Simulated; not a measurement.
# HfTeS: a trial structure relaxed

The task: take a trial cell of HfTeS to zero force and stress.

Method: DFT PBE, scalar-relativistic, plane waves, PAW.

**1. The system as given**

The structure is orthorhombic, space group Pmmm (No. 47). Conventional cell: a = 2.829 Å, b = 5.044 Å, c = 5.817 Å, α = 90.00°, β = 90.00°, γ = 90.00°. Around Hf (site symmetry mmm) lie 2 Hf at 2.83 Å and 4 S at 3.23 Å. Around Te (site symmetry mmm) lie 2 S at 2.52 Å and 2 Te at 2.83 Å. S (site symmetry mmm) is surrounded by 2 Te at 2.52 Å and 2 S at 2.83 Å and 4 Hf at 3.23 Å.

Structure file:

```
Hf Te S
1.0
     2.82855    0.00000    0.00000
     0.00000    5.04357    0.00000
     0.00000    0.00000    5.81747
Hf Te S
1 1 1
Direct
  0.00000 0.50000 0.50000
  0.50000 0.00000 0.00000
  0.50000 0.50000 0.00000
```

The cell is invented: random cell by space group and Wyckoff sites (Pmmm, No. 47). The dimensions are guesses.

**2. Probe: one point on a coarse mesh**

input.yaml reads:

```yaml
crystal:
  lattice:
    - [2.82855247, 0.0, 0.0]
    - [0.0, 5.04357379, 0.0]
    - [0.0, 0.0, 5.81747445]
  atoms:
    - { symbol: Hf, position: [0.0, 0.5, 0.5] }
    - { symbol: Te, position: [0.5, 0.0, 0.0] }
    - { symbol: S, position: [0.5, 0.5, 0.0] }
basis:
  ecutwfc: 420
kpoints:
  mp_grid: { grid: [6, 4, 4] }
hamiltonian:
  xc: pbe
scf:
  occupations: { method: gaussian, width: 0.1 }
  lower_state_search: "off"
output:
  forces: true
  stress: true
  eigenvalues: true
```

Started as:

```
$ dft run input.yaml --threads 1 --pin off --max-ram 2560MiB --backend cpu --events-out ev --progress --plain --runs-dir out
```

The program printed, cut to the lines that bear on the results:

```text
Warning: RAYON_NUM_THREADS=1 ignored (pool sized by the plan → 1); use --threads N
[...]
Pseudopotentials: kind: paw
Pseudopotential: Hf, paw, valence charge 26, recommended cutoff 420 eV (normal), Hf.paw
Pseudopotential: Te, paw, valence charge 16, recommended cutoff 420 eV (normal), Te.paw
Pseudopotential: S, paw, valence charge 6, recommended cutoff 420 eV (normal), S.paw
Functional definition: PBE
[...]
Crystal: 3 atoms, lattice volume = 82.992 Å³
Basis set: ecut = 420 eV, 1635 PW (Γ), exchange–correlation on 40×72×80 points (8 copies of the dense FFT grid, shifted against one another)
Bands: 29, of which v1, the nominal top of the filled ones, is band 24 counted from 1 (23 counted from 0)
Symmetry: 8 space group operations
[...]
SCF iter   8: F=-23600.466253 eV  HF=-23600.466253 eV  |F-HF|=1.01e-8  |Δ(HF+E_count)|=   1.44e-7  Δρ=6.94e-6  dr2=4.81e-8  ethr=2.08e-10  ⟨swp⟩=4.9  Hψ=4360  notcnv=0
[...]
SCF converged after 8 iterations
Free energy (F): -23600.466253 eV
[...]
E sigma→0 (E₀):  -23600.457361 eV
Entropy (-TS):   -0.017782 eV (-5.927 meV/atom)
Fermi energy:    11.026000 eV
[...]
--- Forces (eV/Å), atoms counted from 1 ---
  atom   1  Hf    -0.00000000     0.00000000     0.00000000
  atom   2  Te    -0.00000000     0.00000000     0.00000000
  atom   3  S      0.00000000     0.00000000     0.00000000
[...]
--- Stress (GPa, compression-positive) ---
        4.981222       0.000000       0.000000
        0.000000      16.020912       0.000000
        0.000000       0.000000     -11.893854
  P = ⅓ Tr σ = 3.0361 GPa (30.361 kbar)
--- Band table (eV; the first three rows and the last of 36) ---
[...]
```

Run time: 9.2 s. Hardware: 1 thread of Intel Xeon at 2.50GHz (Skylake/Cascade Lake), shared host; peak memory 0.42 GiB.

From the probe: pressure 3.0 GPa, largest force 0.00 eV/Å, gap on this mesh none (metal). A cheap, loose relaxation comes first.

[end of part 1 of 3]
